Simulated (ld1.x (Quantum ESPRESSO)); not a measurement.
# Platinum: generating and testing an ultrasoft potential

Aim: build the potential from the settings below, then test how well it stands in for the atom: other configurations, scattering, ghost states and the plane-wave cutoff that it needs.

Method: ld1.x (Quantum ESPRESSO) 7.5, PBE, scalar-relativistic.

### 1 The design

The settings as typed:

```
element                 : platinum (Pt, Z = 78)
type                    : ultrasoft
frozen core             : [Kr] 4d10 4f14
valence charge          : 18
reference configuration : 5s2 5p6 5d9 6s0.75 6p0 (charge +0.25)
partial waves           : 5s (bound): rcut 1.60, rcutus 1.70 bohr; 6s (bound): rcut 1.60, rcutus 1.70 bohr; 5p (bound): rcut 1.45, rcutus 2.00 bohr; 6p (bound, empty): rcut 1.45, rcutus 2.00 bohr; 5d (bound): rcut 1.05, rcutus 1.35 bohr; 5d channel at 0.5 Ry: rcut 1.05, rcutus 1.35 bohr
local potential         : all-electron potential smoothed inside 1.75 bohr (lloc = -1)
core correction         : Bessel-smoothed model core inside 1.20 bohr
augmentation charge     : PSQ, inside the norm-conserving radii
```

The nodes and maxima of the atom's own shells, from an earlier all-electron run, set the scale for the radii.

All-electron outer shells of the reference configuration (PBE, scalar-relativistic, ld1.x):

```csv
shell,level (eV),outermost node (bohr),outermost maximum (bohr)
4d,-308.76,0.20,0.42
5s,-103.76,0.49,0.87
4f,-72.00,–,0.38
5p,-57.97,0.53,0.98
5d,-8.07,0.57,1.26
6s,-7.38,1.14,2.35
6p,-2.16,1.36,3.47
```

### 2 The generation run

Input file Pt.in:

```
 &input
   title='Pt', zed=78., rel=1, dft='PBE', iswitch=3,
   config='[Xe] 4f14 5d9 6s0.75 6p0',
   nld=3, rlderiv=2.20, eminld=-10.0, emaxld=5.0, deld=0.04
 /
 &inputp
   pseudotype=3, tm=.true., lloc=-1, rcloc=1.75,
   nlcc=.true., new_core_ps=.true., rcore=1.20,
   which_augfun='PSQ', rmatch_augfun_nc=.true.,
   file_pseudopw='Pt.UPF', file_wfcaegen='ae.wfc', file_wfcncgen='nc.wfc', file_beta='beta', file_chi='chi', file_wfcusgen='us.wfc'
 /
6
5S  1  0   2.00   0.00  1.60  1.70  0.0
6S  2  0   0.75   0.00  1.60  1.70  0.0
5P  2  1   6.00   0.00  1.45  2.00  0.0
6P  3  1   0.00   0.00  1.45  2.00  0.0
5D  3  2   9.00   0.00  1.05  1.35  0.0
5D  3  2   0.00   0.50  1.05  1.35  0.0
 &test
   configts(1)='5s2 5p6 5d9 6s0.75 6p0'
 /
```

On the command line:

```
ld1.x < Pt.in > Pt.out
```

What the program wrote to Pt.out (without the banner and most projector matrices):

```text
     Program LD1 v.7.5
     --------------------------- All-electron run ----------------------------

     Pt
     scalar relativistic calculation

     atomic number is 78.00
     dft =PBE   lsd =0 sic =0 latt =0  beta=0.20 tr2=1.0E-14
     Exchange-correlation= PBE
                           (   1   4   3   4   0   0   0)
     mesh =1277 r(mesh) =  98.81913 a.u. xmin = -7.00 dx = 0.01250
     1 Ry =  13.60569312 eV, c = 137.03599908

     n l     nl                  e(Ry)          e(Ha)          e(eV)
     1 0     1S 1( 2.00)     -5765.3211     -2882.6605    -78441.1892
     2 0     2S 1( 2.00)     -1012.9120      -506.4560    -13781.3693
     2 1     2P 1( 6.00)      -877.7189      -438.8594    -11941.9736
     3 0     3S 1( 2.00)      -238.0341      -119.0170     -3238.6187
     3 1     3P 1( 6.00)      -198.6718       -99.3359     -2703.0681
     4 0     4S 1( 2.00)       -51.2617       -25.6308      -697.4508
     4 1     4P 1( 6.00)       -38.3560       -19.1780      -521.8606
     3 2     3D 1(10.00)      -156.0295       -78.0147     -2122.8894
     5 0     5S 1( 2.00)        -7.6260        -3.8130      -103.7568
     5 1     5P 1( 6.00)        -4.2608        -2.1304       -57.9705
     4 2     4D 1(10.00)       -22.6934       -11.3467      -308.7588
     4 3     4F 1(14.00)        -5.2922        -2.6461       -72.0035
     5 2     5D 1( 9.00)        -0.5935        -0.2967        -8.0744
     6 0     6S 1( 0.75)        -0.5425        -0.2712        -7.3808
     6 1     6P 1( 0.00)        -0.1591        -0.0795        -2.1642

     final scf error:  1.4E-15 reached in  37 iterations

     Etot =  -36826.921095 Ry,  -18413.460548 Ha, -501055.787083 eV

     Ekin =   41083.317436 Ry,   20541.658718 Ha,  558967.009505 eV
     Encl =  -91516.109318 Ry,  -45758.054659 Ha,-1245140.099185 eV
     Eh   =   14314.145890 Ry,    7157.072945 Ha,  194753.876302 eV
     Exc  =    -708.275104 Ry,    -354.137552 Ha,   -9636.573705 eV

     normalization and overlap integrals

     s(1S/1S) =  1.000000  <r> =   0.0171  <r2> =    0.0004  r(max) =   0.0106
     s(2S/2S) =  1.000000  <r> =   0.0723  <r2> =    0.0062  r(max) =   0.0612
     s(2P/2P) =  1.000000  <r> =   0.0652  <r2> =    0.0052  r(max) =   0.0507
     s(3S/3S) =  1.000000  <r> =   0.1871  <r2> =    0.0400  r(max) =   0.1726
     s(3P/3P) =  1.000000  <r> =   0.1882  <r2> =    0.0411  r(max) =   0.1726
     s(4S/4S) =  1.000000  <r> =   0.4150  <r2> =    0.1944  r(max) =   0.3890
     s(4P/4P) =  1.000000  <r> =   0.4419  <r2> =    0.2219  r(max) =   0.4089
     s(3D/3D) =  1.000000  <r> =   0.1704  <r2> =    0.0340  r(max) =   0.1396
     s(5S/5S) =  1.000000  <r> =   0.9526  <r2> =    1.0187  r(max) =   0.8657
     s(5P/5P) =  1.000000  <r> =   1.1049  <r2> =    1.3828  r(max) =   0.9810
     s(4D/4D) =  1.000000  <r> =   0.4682  <r2> =    0.2534  r(max) =   0.4193
     s(4F/4F) =  1.000000  <r> =   0.5162  <r2> =    0.3247  r(max) =   0.3842
     s(5D/5D) =  1.000000  <r> =   1.6852  <r2> =    3.4412  r(max) =   1.2596
     s(6S/6S) =  1.000000  <r> =   2.8674  <r2> =    9.4403  r(max) =   2.3532
     s(6P/6P) =  1.000000  <r> =   4.4793  <r2> =   23.6271  r(max) =   3.4670

     ------------------------ End of All-electron run ------------------------

     --------------------- Generating US pseudopotential ---------------------

      Generating local potential from pseudized AE potential:
      Matching radius rcloc =   1.7500

      Local pseudo, rcloc= 1.765 Estimated cut-off energy=     8.10 Ry

      Computing core charge for nlcc:

       r > 1.21 : true rho core
      Core charge pseudized with two Bessel functions
      Integrated core pseudo-charge :   5.83
      Wfc-us  5S rcutus= 1.679  Estimated cut-off energy=    20.21 Ry
      Wfc-us  6S rcutus= 1.679  Estimated cut-off energy=    40.93 Ry
      Wfc-us  5P rcutus= 2.000  Estimated cut-off energy=    21.99 Ry
      Wfc-us  6P rcutus= 2.000  Estimated cut-off energy=    41.02 Ry
      Wfc-us  5D rcutus= 1.341  Estimated cut-off energy=    62.14 Ry
      Wfc-us  5D rcutus= 1.341  Estimated cut-off energy=    64.28 Ry

     Q pseudized with Bessel functions
     Expected ecutrho=     355.5138 due to l1=  2   l2=  2

     ------------------- End of pseudopotential generation -------------------

     [... the all-electron block is printed once more ...]


     Computing logarithmic derivative in   2.19693
     Computing logarithmic derivative in   2.19693
     Computing the partial wave expansion
     R is outside the sphere for l=    0 j= 0.00
     R is outside the sphere for l=    0 j= 0.00
     R is outside the sphere for l=    1 j= 0.00
     R is outside the sphere for l=    1 j= 0.00
     R is outside the sphere for l=    2 j= 0.00
     R is outside the sphere for l=    2 j= 0.00

     ---------------------- Testing the pseudopotential ----------------------

     Pt
     scalar relativistic calculation

     atomic number is 78.00   valence charge is 18.00
     dft =PBE   lsd =0 sic =0 latt =0  beta=0.20 tr2=1.0E-14
     mesh =1277 r(mesh) =  98.81913 xmin = -7.00 dx = 0.01250

     n l     nl             e AE (Ry)        e PS (Ry)    De AE-PS (Ry)
     1 0     5S   1( 2.00)       -7.62598       -7.62591       -0.00007
     2 1     5P   1( 6.00)       -4.26075       -4.26073       -0.00003
     3 2     5D   1( 9.00)       -0.59346       -0.59345       -0.00001
     2 0     6S   1( 0.75)       -0.54248       -0.54246       -0.00002
     3 1     6P   1( 0.00)       -0.15907       -0.15910        0.00003

     eps = 2.7E-16  iter =  6

     Etot =  -36826.921095 Ry,  -18413.460548 Ha, -501055.787083 eV
     Etotps =  -253.159018 Ry,    -126.579509 Ha,   -3444.403914 eV

     Ekin =      71.471101 Ry,      35.735550 Ha,     972.413866 eV
     Encl =    -484.107232 Ry,    -242.053616 Ha,   -6586.614439 eV
     Ehrt =     201.216538 Ry,     100.608269 Ha,    2737.690470 eV
     Ecxc =     -38.048448 Ry,     -19.024224 Ha,    -517.675513 eV
     (Ecc =     -10.773828 Ry,      -5.386914 Ha,    -146.585403 eV)
     Epseu=      -3.690977 Ry,      -1.845488 Ha,     -50.218298 eV

     ---------------------- End of pseudopotential test ----------------------
```

Run time: 3.3 s. Hardware: 1 thread of Intel Xeon Platinum 8488C, shared host. This counts the later configuration tests of the new file too.

All-electron and pseudo partial waves u(r) = r·R(r), from the program's wave files:

```csv
r (bohr),6s AE,6s PS,5d AE,5d PS
0.100,0.0736,0.2398,0.2631,0.0030
0.200,0.0249,0.4554,-0.0162,0.0230
0.300,-0.1880,0.6262,-0.3466,0.0724
0.400,-0.1355,0.7372,-0.3704,0.1553
0.500,0.0486,0.7816,-0.1853,0.2670
0.600,0.2129,0.7603,0.0689,0.3953
0.700,0.2990,0.6819,0.3118,0.5244
0.800,0.3051,0.5599,0.5100,0.6392
0.900,0.2508,0.4110,0.6559,0.7292
1.000,0.1587,0.2515,0.7532,0.7904
1.100,0.0480,0.0952,0.8102,0.8252
1.200,-0.0673,-0.0482,0.8360,0.8395
1.300,-0.1782,-0.1735,0.8386,0.8387
1.400,-0.2794,-0.2799,0.8248,0.8248
1.500,-0.3685,-0.3693,0.8000,0.8000
1.600,-0.4442,-0.4444,0.7679,0.7679
1.700,-0.5070,-0.5070,0.7316,0.7316
1.800,-0.5574,-0.5574,0.6929,0.6929
1.900,-0.5967,-0.5967,0.6535,0.6535
2.000,-0.6259,-0.6259,0.6142,0.6142
2.100,-0.6463,-0.6463,0.5758,0.5758
2.200,-0.6590,-0.6590,0.5387,0.5387
2.300,-0.6652,-0.6652,0.5032,0.5032
2.400,-0.6657,-0.6657,0.4695,0.4695
2.500,-0.6616,-0.6616,0.4375,0.4375
2.600,-0.6536,-0.6536,0.4073,0.4073
```

(Continued in part 2 of 2.)
